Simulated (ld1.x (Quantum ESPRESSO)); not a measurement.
# Au: generating and testing an ultrasoft potential, part 2 of 2

Task: generate the file, and judge it by its errors in other configurations, its logarithmic derivatives, its ghosts and its cutoff.

ld1.x (Quantum ESPRESSO) 7.5; PBEsol, scalar-relativistic. Earlier steps stand in the parts before.

### 3 Configuration tests

The input, Au.test.in:

```
 &input
   title='Au', zed=79., rel=1, dft='PBESOL', iswitch=2,
   config='[Xe] 4f14 5d9 6s0 6p0'
 /
 &test
   file_pseudo='Au.UPF', nconf=8,
   configts(1)='5d9 6s0 6p0',
   configts(2)='5d10 6s1 6p0',
   configts(3)='5d10 6s0 6p0',
   configts(4)='5d8 6s0 6p0',
   configts(5)='5d10 6s0.5 6p0',
   configts(6)='5d9 6s2 6p0',
   configts(7)='5d9 6s1 6p0',
   configts(8)='5d7 6s0 6p0'
 /
```

The run is started by

```sh
$ ld1.x < Au.test.in > Au.test.out
```

Au.test.out, the pseudopotential blocks, each with the warnings that came before it:

```text
     Warning: n=2, l=1 expected 0 nodes, found 1
     ---------------------- Testing the pseudopotential ----------------------

     Au
     scalar relativistic calculation

     atomic number is 79.00   valence charge is 11.00
     dft =PBESOL   lsd =0 sic =0 latt =0  beta=0.20 tr2=1.0E-14
     mesh =1279 r(mesh) = 100.03820 xmin = -7.00 dx = 0.01250

     n l     nl             e AE (Ry)        e PS (Ry)    De AE-PS (Ry)
     3 2     5D   1( 9.00)       -2.01124       -2.01124        0.00000
     1 0     6S   1( 0.00)       -1.67248       -1.67248        0.00000
     2 1     6P   1( 0.00)       -1.06545       -1.06545        0.00000

     eps = 1.1E-15  iter =  3

     Etot =  -38010.976112 Ry,  -19005.488056 Ha, -517165.676280 eV
     Etotps =  -109.816637 Ry,     -54.908318 Ha,   -1494.131458 eV

     Ekin =      20.412553 Ry,      10.206277 Ha,     277.726932 eV
     Encl =    -140.483996 Ry,     -70.241998 Ha,   -1911.382143 eV
     Ehrt =      48.868320 Ry,      24.434160 Ha,     664.887371 eV
     Ecxc =     -58.305237 Ry,     -29.152618 Ha,    -793.283160 eV
     (Ecc =     -44.267919 Ry,     -22.133959 Ha,    -602.295719 eV)
     Epseu=      19.691723 Ry,       9.845862 Ha,     267.919542 eV

     ---------------------- End of pseudopotential test ----------------------

     ---------------------- Testing the pseudopotential ----------------------

     Au
     scalar relativistic calculation

     atomic number is 79.00   valence charge is 11.00
     dft =PBESOL   lsd =0 sic =0 latt =0  beta=0.20 tr2=1.0E-14
     mesh =1279 r(mesh) = 100.03820 xmin = -7.00 dx = 0.01250

     n l     nl             e AE (Ry)        e PS (Ry)    De AE-PS (Ry)
     3 2     5D   1(10.00)       -0.50724       -0.50503       -0.00221
     1 0     6S   1( 1.00)       -0.42628       -0.42657        0.00029
     2 1     6P   1( 0.00)       -0.05160       -0.05160        0.00000

     eps = 2.3E-15  iter =  9

     Etot =  -38013.230814 Ry,  -19006.615407 Ha, -517196.353070 eV
     Etotps =  -112.070013 Ry,     -56.035007 Ha,   -1524.790209 eV
     dEtot_ae =      -2.254702 Ry
     dEtot_ps =      -2.253377 Ry,   Delta E=      -0.001326 Ry

     Ekin =      20.983906 Ry,      10.491953 Ha,     285.500591 eV
     Encl =    -158.077573 Ry,     -79.038786 Ha,   -2150.754945 eV
     Ehrt =      64.121096 Ry,      32.060548 Ha,     872.411955 eV
     Ecxc =     -59.610778 Ry,     -29.805389 Ha,    -811.045955 eV
     (Ecc =     -44.267919 Ry,     -22.133959 Ha,    -602.295719 eV)
     Epseu=      20.513335 Ry,      10.256668 Ha,     279.098145 eV

     ---------------------- End of pseudopotential test ----------------------

     ---------------------- Testing the pseudopotential ----------------------

     Au
     scalar relativistic calculation

     atomic number is 79.00   valence charge is 11.00
     dft =PBESOL   lsd =0 sic =0 latt =0  beta=0.20 tr2=1.0E-14
     mesh =1279 r(mesh) = 100.03820 xmin = -7.00 dx = 0.01250

     n l     nl             e AE (Ry)        e PS (Ry)    De AE-PS (Ry)
     3 2     5D   1(10.00)       -1.12868       -1.12469       -0.00399
     1 0     6S   1( 0.00)       -0.97196       -0.97327        0.00131
     2 1     6P   1( 0.00)       -0.48608       -0.48608        0.00000

     eps = 4.2E-15  iter =  9

     Etot =  -38012.537066 Ry,  -19006.268533 Ha, -517186.914144 eV
     Etotps =  -111.375252 Ry,     -55.687626 Ha,   -1515.337502 eV
     dEtot_ae =      -1.560954 Ry
     dEtot_ps =      -1.558616 Ry,   Delta E=      -0.002339 Ry

     Ekin =      21.201079 Ry,      10.600539 Ha,     288.455374 eV
     Encl =    -151.294714 Ry,     -75.647357 Ha,   -2058.469448 eV
     Ehrt =      57.500058 Ry,      28.750029 Ha,     782.328143 eV
     Ecxc =     -59.232570 Ry,     -29.616285 Ha,    -805.900165 eV
     (Ecc =     -44.267919 Ry,     -22.133959 Ha,    -602.295719 eV)
     Epseu=      20.450894 Ry,      10.225447 Ha,     278.248594 eV

     ---------------------- End of pseudopotential test ----------------------

     ---------------------- Testing the pseudopotential ----------------------

     Au
     scalar relativistic calculation

     atomic number is 79.00   valence charge is 11.00
     dft =PBESOL   lsd =0 sic =0 latt =0  beta=0.20 tr2=1.0E-14
     mesh =1279 r(mesh) = 100.03820 xmin = -7.00 dx = 0.01250

     n l     nl             e AE (Ry)        e PS (Ry)    De AE-PS (Ry)
     3 2     5D   1( 8.00)       -2.98828       -3.00025        0.01196  !
     1 0     6S   1( 0.00)       -2.44354       -2.44396        0.00042
     2 1     6P   1( 0.00)       -1.72646       -1.72646        0.00000

     eps = 4.5E-15  iter =  7

     Etot =  -38008.483989 Ry,  -19004.241994 Ha, -517131.769223 eV
     Etotps =  -107.318696 Ry,     -53.659348 Ha,   -1460.145251 eV
     dEtot_ae =       2.492123 Ry
     dEtot_ps =       2.497940 Ry,   Delta E=      -0.005817 Ry

     Ekin =      19.415670 Ry,       9.707835 Ha,     264.163645 eV
     Encl =    -128.289535 Ry,     -64.144768 Ha,   -1745.468045 eV
     Ehrt =      40.241729 Ry,      20.120864 Ha,     547.516614 eV
     Ecxc =     -57.198662 Ry,     -28.599331 Ha,    -778.227440 eV
     (Ecc =     -44.267919 Ry,     -22.133959 Ha,    -602.295719 eV)
     Epseu=      18.512102 Ry,       9.256051 Ha,     251.869976 eV

     ---------------------- End of pseudopotential test ----------------------

     ---------------------- Testing the pseudopotential ----------------------

     Au
     scalar relativistic calculation

     atomic number is 79.00   valence charge is 11.00
     dft =PBESOL   lsd =0 sic =0 latt =0  beta=0.20 tr2=1.0E-14
     mesh =1279 r(mesh) = 100.03820 xmin = -7.00 dx = 0.01250

     n l     nl             e AE (Ry)        e PS (Ry)    De AE-PS (Ry)
     3 2     5D   1(10.00)       -0.80784       -0.80475       -0.00308
     1 0     6S   1( 0.50)       -0.69146       -0.69220        0.00073
     2 1     6P   1( 0.00)       -0.25666       -0.25666        0.00000

     eps = 3.6E-15  iter =  9

     Etot =  -38012.952200 Ry,  -19006.476100 Ha, -517192.562334 eV
     Etotps =  -111.791042 Ry,     -55.895521 Ha,   -1520.994614 eV
     dEtot_ae =      -1.976089 Ry
     dEtot_ps =      -1.974406 Ry,   Delta E=      -0.001683 Ry

     Ekin =      21.097696 Ry,      10.548848 Ha,     287.048775 eV
     Encl =    -154.809460 Ry,     -77.404730 Ha,   -2106.290003 eV
     Ehrt =      60.849219 Ry,      30.424609 Ha,     827.895794 eV
     Ecxc =     -59.428172 Ry,     -29.714086 Ha,    -808.561467 eV
     (Ecc =     -44.267919 Ry,     -22.133959 Ha,    -602.295719 eV)
     Epseu=      20.499675 Ry,      10.249837 Ha,     278.912287 eV

     ---------------------- End of pseudopotential test ----------------------

     ---------------------- Testing the pseudopotential ----------------------

     Au
     scalar relativistic calculation

     atomic number is 79.00   valence charge is 11.00
     dft =PBESOL   lsd =0 sic =0 latt =0  beta=0.20 tr2=1.0E-14
     mesh =1279 r(mesh) = 100.03820 xmin = -7.00 dx = 0.01250

     n l     nl             e AE (Ry)        e PS (Ry)    De AE-PS (Ry)
     3 2     5D   1( 9.00)       -0.65941       -0.66176        0.00235
     1 0     6S   1( 2.00)       -0.49323       -0.49147       -0.00176
     2 1     6P   1( 0.00)       -0.07741       -0.07741        0.00000

     eps = 1.1E-15  iter =  9

     Etot =  -38013.107863 Ry,  -19006.553931 Ha, -517194.680231 eV
     Etotps =  -111.946818 Ry,     -55.973409 Ha,   -1523.114058 eV
     dEtot_ae =      -2.131751 Ry
     dEtot_ps =      -2.130182 Ry,   Delta E=      -0.001569 Ry

     Ekin =      20.149942 Ry,      10.074971 Ha,     274.153928 eV
     Encl =    -155.470816 Ry,     -77.735408 Ha,   -2115.288216 eV
     Ehrt =      62.503673 Ry,      31.251836 Ha,     850.405789 eV
     Ecxc =     -59.226220 Ry,     -29.613110 Ha,    -805.813771 eV
     (Ecc =     -44.267919 Ry,     -22.133959 Ha,    -602.295719 eV)
     Epseu=      20.096603 Ry,      10.048301 Ha,     273.428211 eV

     ---------------------- End of pseudopotential test ----------------------

     ---------------------- Testing the pseudopotential ----------------------

     Au
     scalar relativistic calculation

     atomic number is 79.00   valence charge is 11.00
     dft =PBESOL   lsd =0 sic =0 latt =0  beta=0.20 tr2=1.0E-14
     mesh =1279 r(mesh) = 100.03820 xmin = -7.00 dx = 0.01250

     n l     nl             e AE (Ry)        e PS (Ry)    De AE-PS (Ry)
     3 2     5D   1( 9.00)       -1.30155       -1.30249        0.00094
     1 0     6S   1( 1.00)       -1.05805       -1.05676       -0.00129
     2 1     6P   1( 0.00)       -0.53816       -0.53816        0.00000

     eps = 2.2E-15  iter =  7

     Etot =  -38012.337452 Ry,  -19006.168726 Ha, -517184.198260 eV
     Etotps =  -111.177722 Ry,     -55.588861 Ha,   -1512.649969 eV
     dEtot_ae =      -1.361340 Ry
     dEtot_ps =      -1.361085 Ry,   Delta E=      -0.000255 Ry

     Ekin =      20.304221 Ry,      10.152111 Ha,     276.253006 eV
     Encl =    -148.398539 Ry,     -74.199269 Ha,   -2019.064981 eV
     Ehrt =      55.727460 Ry,      27.863730 Ha,     758.210716 eV
     Ecxc =     -58.785995 Ry,     -29.392998 Ha,    -799.824210 eV
     (Ecc =     -44.267919 Ry,     -22.133959 Ha,    -602.295719 eV)
     Epseu=      19.975131 Ry,       9.987565 Ha,     271.775499 eV

     ---------------------- End of pseudopotential test ----------------------

     Warning: n=3, l=2 expected 0 nodes, found 1
     ---------------------- Testing the pseudopotential ----------------------

     Au
     scalar relativistic calculation

     atomic number is 79.00   valence charge is 11.00
     dft =PBESOL   lsd =0 sic =0 latt =0  beta=0.20 tr2=1.0E-14
     mesh =1279 r(mesh) = 100.03820 xmin = -7.00 dx = 0.01250

     n l     nl             e AE (Ry)        e PS (Ry)    De AE-PS (Ry)
     3 2     5D   1( 7.00)       -4.04343       -4.07667        0.03324  !
     1 0     6S   1( 0.00)       -3.27381       -3.27697        0.00316
     2 1     6P   1( 0.00)       -2.45371       -2.45371        0.00000

     eps = 6.7E-16  iter =  9

     Etot =  -38004.975084 Ry,  -19002.487542 Ha, -517084.028135 eV
     Etotps =  -103.787006 Ry,     -51.893503 Ha,   -1412.094151 eV
     dEtot_ae =       6.001028 Ry
     dEtot_ps =       6.029631 Ry,   Delta E=      -0.028603 Ry

     Ekin =      18.210974 Ry,       9.105487 Ha,     247.772922 eV
     Encl =    -114.936199 Ry,     -57.468100 Ha,   -1563.786657 eV
     Ehrt =      31.949242 Ry,      15.974621 Ha,     434.691576 eV
     Ecxc =     -55.937053 Ry,     -27.968526 Ha,    -761.062376 eV
     (Ecc =     -44.267919 Ry,     -22.133959 Ha,    -602.295719 eV)
     Epseu=      16.926031 Ry,       8.463016 Ha,     230.290384 eV

     ---------------------- End of pseudopotential test ----------------------
```

Energies count from the reference configuration 5d9 6s0 6p0; the error is all-electron less pseudo. A star marks tests that logged a warning.

```tsv
valence configuration	charge	ΔE all-electron (eV)	error AE − PS (meV)
5d10 6s1 6p0	0	-30.677	-18
5d10 6s0 6p0	+1	-21.238	-32
5d8 6s0 6p0	+3	33.907	-79
5d10 6s0.5 6p0	+0.5	-26.886	-23
5d9 6s2 6p0	0	-29.004	-21
5d9 6s1 6p0	+1	-18.522	-3.5
5d7 6s0 6p0 *	+4	81.648	-389
```

### 4 Scattering by logarithmic derivatives

Taken from the files of the generation run. The phase is arctan(r·u′/u) with u = r·R, unwrapped, with energies in Ry. A pole is an energy at which the radial function vanishes at the test radius. The pseudo phase is shifted by a multiple of π to meet the all-electron one at the reference energy. Levels narrower than the energy grid can be missing from the poles. 

| channel | radius (bohr) | reference (Ry) | poles AE | poles PS | window around the reference with phases within 0.05 rad (Ry) | largest difference near zero (rad) |
| --- | --- | --- | --- | --- | --- | --- |
| s | 2.55 | -1.67 | 0.23 | -2.95, 0.23 | -2.9 to 3.9 | 0.000 |
| p | 2.55 | -1.07 | 2.05 | -3.75, 1.98 | -3.6 to 4.8 | 0.002 |
| d | 2.55 | -2.01 | -1.69 | -1.69, 3.89 | below 0.8 | 0.053 |

Phases (rad) along the scan:

| E (Ry) | d AE | d PS | p AE | p PS |
| --- | --- | --- | --- | --- |
| -4.00 | 1.320 | 1.320 | 1.320 | 4.392 |
| -3.52 | 1.284 | 1.283 | 1.289 | 1.327 |
| -3.04 | 1.216 | 1.215 | 1.247 | 1.258 |
| -2.56 | 1.008 | 1.008 | 1.184 | 1.189 |
| -2.08 | -0.957 | -0.957 | 1.079 | 1.081 |
| -1.60 | -1.614 | -1.614 | 0.871 | 0.872 |
| -1.12 | -1.743 | -1.743 | 0.362 | 0.362 |
| -0.64 | -1.829 | -1.829 | -0.562 | -0.562 |
| -0.16 | -1.924 | -1.927 | -1.100 | -1.100 |
| 0.32 | -2.070 | -2.082 | -1.319 | -1.320 |
| 0.80 | -2.368 | -2.421 | -1.430 | -1.432 |
| 1.28 | -3.080 | -3.274 | -1.499 | -1.502 |
| 1.76 | -3.919 | -4.084 | -1.547 | -1.552 |
| 2.24 | -4.295 | -4.399 | -1.585 | -1.591 |
| 2.72 | -4.461 | -4.542 | -1.619 | -1.627 |
| 3.20 | -4.553 | -4.628 | -1.651 | -1.662 |
| 3.68 | -4.612 | -4.689 | -1.684 | -1.701 |
| 4.16 | -4.654 | -4.741 | -1.722 | -1.748 |
| 4.64 | -4.688 | -4.793 | -1.770 | -1.814 |

### 5 Cutoff and ghost test in a Bessel basis

A separate test, outside the generator: the pseudo-atom's Hamiltonian at the reference potential is diagonalised in spherical Bessel functions j_l(qr) that vanish at 20 bohr, with q² up to the cutoff.

All-electron valence levels (Ry): 6s -1.6725, 6p -1.0655, 5d -2.0112. The lowest levels of each channel (Ry) by cutoff; the last column sums, over occupied levels, occupation times the distance from the level at 400 Ry. A positive value at high cutoff is not a bound level.

| cutoff (Ry) | s #1 | s #2 | p #1 | p #2 | d #1 | f #1 | Σ f·Δε (mRy) |
| --- | --- | --- | --- | --- | --- | --- | --- |
| 8 | -1.6725 | -0.5833 | -2.0960 | -0.9692 | -1.8037 | -0.2914 | 1868.8 |
| 10 | -1.6728 | -0.5835 | -2.6578 | -1.0402 | -1.9178 | -0.2922 | 842.2 |
| 15 | -1.6728 | -1.3679 | -3.3974 | -1.0654 | -2.0004 | -0.2931 | 98.9 |
| 18 | -2.2461 | -1.6728 | -3.5021 | -1.0655 | -2.0103 | -0.2933 | 9.6 |
| 25 | -2.7303 | -1.6729 | -3.5981 | -1.0657 | -2.0109 | -0.2935 | 4.0 |
| 30 | -2.8391 | -1.6729 | -3.6111 | -1.0658 | -2.0112 | -0.2935 | 1.6 |
| 35 | -2.8716 | -1.6729 | -3.6145 | -1.0658 | -2.0113 | -0.2935 | 0.5 |
| 40 | -2.8810 | -1.6729 | -3.6151 | -1.0658 | -2.0113 | -0.2935 | 0.4 |
| 45 | -2.8836 | -1.6729 | -3.6154 | -1.0658 | -2.0113 | -0.2936 | 0.3 |
| 400 | -2.8861 | -1.6729 | -3.6156 | -1.0658 | -2.0114 | -0.2936 | 0.0 |

The sum stays within 10 mRy from 18 Ry and within 1 mRy from 35 Ry. The sum leaves out empty levels, which can need more. Ghost test: ghost states, bound below the all-electron valence or empty levels of the same l: p at -49.2 eV, s at -39.3 eV.

### 6 Outcome

This closing draws on all 2 parts.

| quantity | value |
| --- | --- |
| cutoffs for 10 and 1 mRy, occupied levels | 18 Ry and 35 Ry |
| bound ghosts | p at -49.19 eV, s at -39.27 eV |
| largest test error (AE − PS) | -389 meV, for 5d7 6s0 6p0 (one of 2 tests with a warning) |
| largest phase difference near zero energy, channels read | 0.053 rad |
| lowest eigenvalue of the overlap (Bessel basis) | 0.322 (s) |

**Reading.** A bound ghost (p, s) makes it unfit for use: electrons can fall into a state that the atom doesn't have. By total energies transferability is poor: the largest error is 389 meV on 81.6 eV, for 5d7 6s0 6p0. That test lies far up in energy; among those under 40 eV, nearer to bonding, the largest error is 79 meV. The potential is soft on the atom at that tolerance: the looser tolerance needs 18 Ry. Of the channels read, d scatters worst near zero energy, by up to 0.05 rad. The pseudo curves have poles with no partner nearby in the atom's: s at -2.95 Ry, p at -3.75 Ry. All of this concerns the isolated atom, not yet a solid.

Timing: the run behind this took 2.2 s (wall time) on one thread of Arm Neoverse V1. The machine was shared with other jobs, which can slow a run.
